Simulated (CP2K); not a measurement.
# PBE/DZVP-MOLOPT-SR-GTH (core potential) run of GeN2H4 (SMILES [NH2][Ge][NH2])

Aim: the energy change on altering one bond length of GeN2H4 at PBE/DZVP-MOLOPT-SR-GTH (core potential), from 2 runs. 

Program for the calculation: CP2K 2026.2.

### 1 Starting point

GeN2H4: 7 atoms, total charge 0, spin state singlet. As SMILES, `[NH2][Ge][NH2]`. Geometry: relaxed at PBE0-D4/def2-TZVP. This is one conformer, not always the lowest.

Bond lengths: N1–Ge2 1.827 Å, Ge2–N3 1.827 Å, N1–H4 1.006 Å, N1–H5 1.008 Å, N3–H6 1.008 Å, N3–H7 1.006 Å. Angles: N1–Ge2–N3 97.3°, Ge2–N1–H4 120.9°, Ge2–N1–H5 126.9°, Ge2–N3–H6 126.9°, Ge2–N3–H7 120.9°, H4–N1–H5 112.3°, H6–N3–H7 112.3°.

### 2 A single-point energy at PBE/DZVP-MOLOPT-SR-GTH (core potential)

Input file molecule.xyz:

```xyz
7

N     -1.179700     0.092100    -0.683900
Ge    -0.069700    -1.237600    -0.102500
N      1.194700    -0.165000     0.665000
H     -2.029900    -0.124000    -1.176400
H     -1.047800     1.084700    -0.566600
H      1.191600     0.842500     0.702200
H      2.002000    -0.560700     1.116500
```

Input file qs.inp:

```
&GLOBAL
 PROJECT_NAME qs
 RUN_TYPE ENERGY
 PRINT_LEVEL MEDIUM
&END

&FORCE_EVAL
 METHOD Quickstep
 &DFT
  BASIS_SET_FILE_NAME BASIS_MOLOPT
  POTENTIAL_FILE_NAME GTH_POTENTIALS
  &QS
   METHOD GPW
   EPS_DEFAULT 1.0E-10
  &END
  &MGRID
   CUTOFF 400
   REL_CUTOFF 50
   NGRIDS 4
  &END
  &POISSON
   PERIODIC NONE
   POISSON_SOLVER MULTIPOLE
  &END
  &SCF
   SCF_GUESS ATOMIC
   EPS_SCF 1.0E-06
   MAX_SCF 100
   ADDED_MOS 10
   &DIAGONALIZATION
    ALGORITHM STANDARD
   &END
   &MIXING
    METHOD BROYDEN_MIXING
    ALPHA 0.3
    NBUFFER 8
   &END
  &END
  &XC
   &XC_FUNCTIONAL PBE
   &END
  &END
  &PRINT
   &MOMENTS
    PERIODIC F
    REFERENCE COM
    MAX_MOMENT 1
   &END
   &MO ON
    ENERGIES T
    OCCUPATION_NUMBERS T
    NDIGITS 6
    &EACH
     QS_SCF 0
    &END
    ADD_LAST NUMERIC
   &END
   &HIRSHFELD OFF
   &END
  &END
 &END
 &SUBSYS
  &CELL
   ABC 11 9.3 9.3
   PERIODIC NONE
  &END
  &TOPOLOGY
   COORD_FILE_NAME molecule.xyz
   COORD_FILE_FORMAT XYZ
   &CENTER_COORDINATES
   &END
  &END
  &KIND N
   BASIS_SET DZVP-MOLOPT-SR-GTH-q5
   POTENTIAL GTH-PBE-q5
  &END
  &KIND Ge
   BASIS_SET DZVP-MOLOPT-SR-GTH-q4
   POTENTIAL GTH-PBE-q4
  &END
  &KIND H
   BASIS_SET DZVP-MOLOPT-SR-GTH-q1
   POTENTIAL GTH-PBE-q1
  &END
 &END
&END
```

Started as:

```console
$ OMP_NUM_THREADS=1 cp2k.psmp -i qs.inp > qs.out 2>&1
```

Output:

```text
CP2K| version string:                                       CP2K version 2026.2
[...]
 GLOBAL| Method name                                                        CP2K
[...]
 GLOBAL| Run type                                                         ENERGY
[...]
 DFT| Spin restricted Kohn-Sham (RKS) calculation                            RKS
 DFT| Multiplicity                                                             1
[...]
 DFT| Charge                                                                   0
[...]
 FUNCTIONAL| PBE:
 QS| Method:                                                                 GPW
[...]
 QS| Density cutoff [a.u.]:                                                200.0
[...]
 QS| Relative density cutoff [a.u.]:                                        25.0
[...]
                             - Atoms:                                          7
[...]
                             - Spherical basis functions:                     59
[...]
 Number of electrons:                                                         18
[...]
     1 NoMix/Diag. 0.30E+00    1.0     0.68396864       -25.6320318209 -2.56E+01
[...]
    21 Broy./Diag. 0.30E+00    1.2     0.00000015       -26.1859689179  1.33E-06
  *** SCF run converged in    21 steps ***
[...]
  Overlap energy of the core charge distribution:               0.00000061838617
  Self energy of the core charge distribution:                -63.70149771567586
  Core Hamiltonian energy:                                     18.75036116133766
  Hartree energy:                                              26.43681511770749
  Exchange-correlation energy:                                 -7.67164809963200
  Total energy:                                               -26.18596891787654
[...]
                     Mulliken Population Analysis
 #  Atom  Element  Kind  Atomic population                           Net charge
       1     N        1          5.424728                             -0.424728
       2     Ge       2          3.570597                              0.429403
       3     N        1          5.425091                             -0.425091
       4     H        3          0.896023                              0.103977
       5     H        3          0.893580                              0.106420
       6     H        3          0.893878                              0.106122
       7     H        3          0.896103                              0.103897
 # Total charge                             18.000000                 -0.000000
[...]
  Dipole moment [Debye]
    X=  0.5962118E-01 Y=  0.1088486E+01 Z=  0.8722116E-01  Total=      1.0936016
 ENERGY| Total FORCE_EVAL ( QS ) energy [hartree]            -26.185968917876536
[...]
```

Wall time 26 s (1 thread of Arm Neoverse V2, shared host); peak memory 1.4 GiB.

### 3 The distorted shape

Input file job.inp:

```
&GLOBAL
  PROJECT_NAME job
  RUN_TYPE ENERGY
  PRINT_LEVEL MEDIUM
&END GLOBAL

&FORCE_EVAL
  METHOD QUICKSTEP
  &DFT
    BASIS_SET_FILE_NAME BASIS_MOLOPT
    POTENTIAL_FILE_NAME GTH_POTENTIALS
    CHARGE 0
    MULTIPLICITY 1
    # Quickstep
    &QS
      METHOD GPW
      EPS_DEFAULT 1.0E-10
    &END QS
    # plane-wave cutoff in Ry
    &MGRID
      CUTOFF 400
      REL_CUTOFF 50
      NGRIDS 4
    &END MGRID
    # cluster boundary conditions
    &POISSON
      PERIODIC NONE
      POISSON_SOLVER MULTIPOLE
    &END POISSON
    &SCF
      SCF_GUESS ATOMIC
      EPS_SCF 1.0E-06
      MAX_SCF 80
      ADDED_MOS 3
      &DIAGONALIZATION
        ALGORITHM STANDARD
      &END DIAGONALIZATION
      &MIXING
        METHOD PULAY_MIXING
        ALPHA 0.3
        NBUFFER 4
      &END MIXING
    &END SCF
    &XC
      &XC_FUNCTIONAL PBE
      &END XC_FUNCTIONAL
    &END XC
    # extra output
    &PRINT
      &MOMENTS
        PERIODIC F
        REFERENCE COM
        MAX_MOMENT 1
      &END MOMENTS
      &MO ON
        ENERGIES T
        OCCUPATION_NUMBERS T
        NDIGITS 6
        &EACH
          QS_SCF 0
        &END EACH
        ADD_LAST NUMERIC
      &END MO
      &HIRSHFELD OFF
      &END HIRSHFELD
    &END PRINT
  &END DFT
  # structure
  &SUBSYS
    &CELL
      ABC [angstrom] 11 9.6 9.3
      PERIODIC NONE
    &END CELL
    &COORD
      UNIT bohr
      N     -2.2263808    -0.7779303    -1.3275326
      Ge    -0.1287848    -3.2906992    -0.2288458
      N      2.2605849    -1.2637789     1.2215190
      H     -3.8330260    -1.1863001    -2.2582227
      H     -1.9771260     1.0978118    -1.1058677
      H      2.2517977     1.5920943     1.3269657
      H      3.7861608    -2.0115435     2.0747303
    &END COORD
    &TOPOLOGY
      &CENTER_COORDINATES
      &END CENTER_COORDINATES
    &END TOPOLOGY
    &KIND N
      BASIS_SET DZVP-MOLOPT-SR-GTH-q5
      POTENTIAL GTH-PBE-q5
    &END KIND
    &KIND Ge
      BASIS_SET DZVP-MOLOPT-SR-GTH-q4
      POTENTIAL GTH-PBE-q4
    &END KIND
    &KIND H
      BASIS_SET DZVP-MOLOPT-SR-GTH-q1
      POTENTIAL GTH-PBE-q1
    &END KIND
  &END SUBSYS
&END FORCE_EVAL
```

Started as:

```console
$ OMP_NUM_THREADS=1 cp2k.psmp job.inp > job.out
```

Output:

```text
CP2K| version string:                                       CP2K version 2026.2
[...]
 GLOBAL| Method name                                                        CP2K
[...]
 GLOBAL| Run type                                                         ENERGY
[...]
 DFT| Spin restricted Kohn-Sham (RKS) calculation                            RKS
 DFT| Multiplicity                                                             1
[...]
 DFT| Charge                                                                   0
[...]
 FUNCTIONAL| PBE:
 QS| Method:                                                                 GPW
[...]
 QS| Density cutoff [a.u.]:                                                200.0
[...]
 QS| Relative density cutoff [a.u.]:                                        25.0
[...]
                             - Atoms:                                          7
[...]
                             - Spherical basis functions:                     59
[...]
 Number of electrons:                                                         18
[...]
     1 NoMix/Diag. 0.30E+00    1.0     0.83434845       -25.5217519833 -2.55E+01
[...]
    26 Pulay/Diag. 0.30E+00    1.1     0.00000086       -26.1068317813 -1.79E-06
  *** SCF run converged in    26 steps ***
[...]
  Overlap energy of the core charge distribution:               0.00000051145342
  Self energy of the core charge distribution:                -63.70149771567586
  Core Hamiltonian energy:                                     18.37618291257647
  Hartree energy:                                              26.75340370238467
  Exchange-correlation energy:                                 -7.53492119202086
  Total energy:                                               -26.10683178128217
[...]
                     Mulliken Population Analysis
 #  Atom  Element  Kind  Atomic population                           Net charge
       1     N        1          5.423215                             -0.423215
       2     Ge       2          3.537587                              0.462413
       3     N        1          5.622466                             -0.622466
       4     H        3          0.898063                              0.101937
       5     H        3          0.894860                              0.105140
       6     H        3          0.738752                              0.261248
       7     H        3          0.885058                              0.114942
 # Total charge                             18.000000                 -0.000000
[...]
  Dipole moment [Debye]
    X= -0.1381705E+00 Y=  0.1078209E+01 Z= -0.2846543E-01  Total=      1.0873990
 ENERGY| Total FORCE_EVAL ( QS ) energy [hartree]            -26.106831781282175
[...]
```

Wall time 30 s (1 thread of Arm Neoverse V2, shared host); peak memory 1.1 GiB.

### 4 Summary of results

At PBE/DZVP-MOLOPT-SR-GTH (core potential):

| quantity | value |
| --- | --- |
| first shape: total energy | -26.18597 Eh |
| first shape: dipole moment | 1.09 D |
| first shape: HOMO energy | -5.44 eV |
| first shape: LUMO energy | -1.11 eV |
| first shape: HOMO–LUMO gap | 4.33 eV |
| distorted shape: total energy | -26.10683 Eh |
| distorted shape: dipole moment | 1.09 D |
| distorted shape: HOMO energy | -5.30 eV |
| distorted shape: LUMO energy | -1.28 eV |
| distorted shape: HOMO–LUMO gap | 4.01 eV |
| energy change with the N3–H6 bond stretched from 1.008 to 1.512 Å | 2.153 eV |

What this shows: With the N3–H6 bond stretched from 1.008 to 1.512 Å the energy rises by 2.15 eV (50 kcal/mol). The first shape isn't relaxed at this level, so the change isn't measured from a minimum.
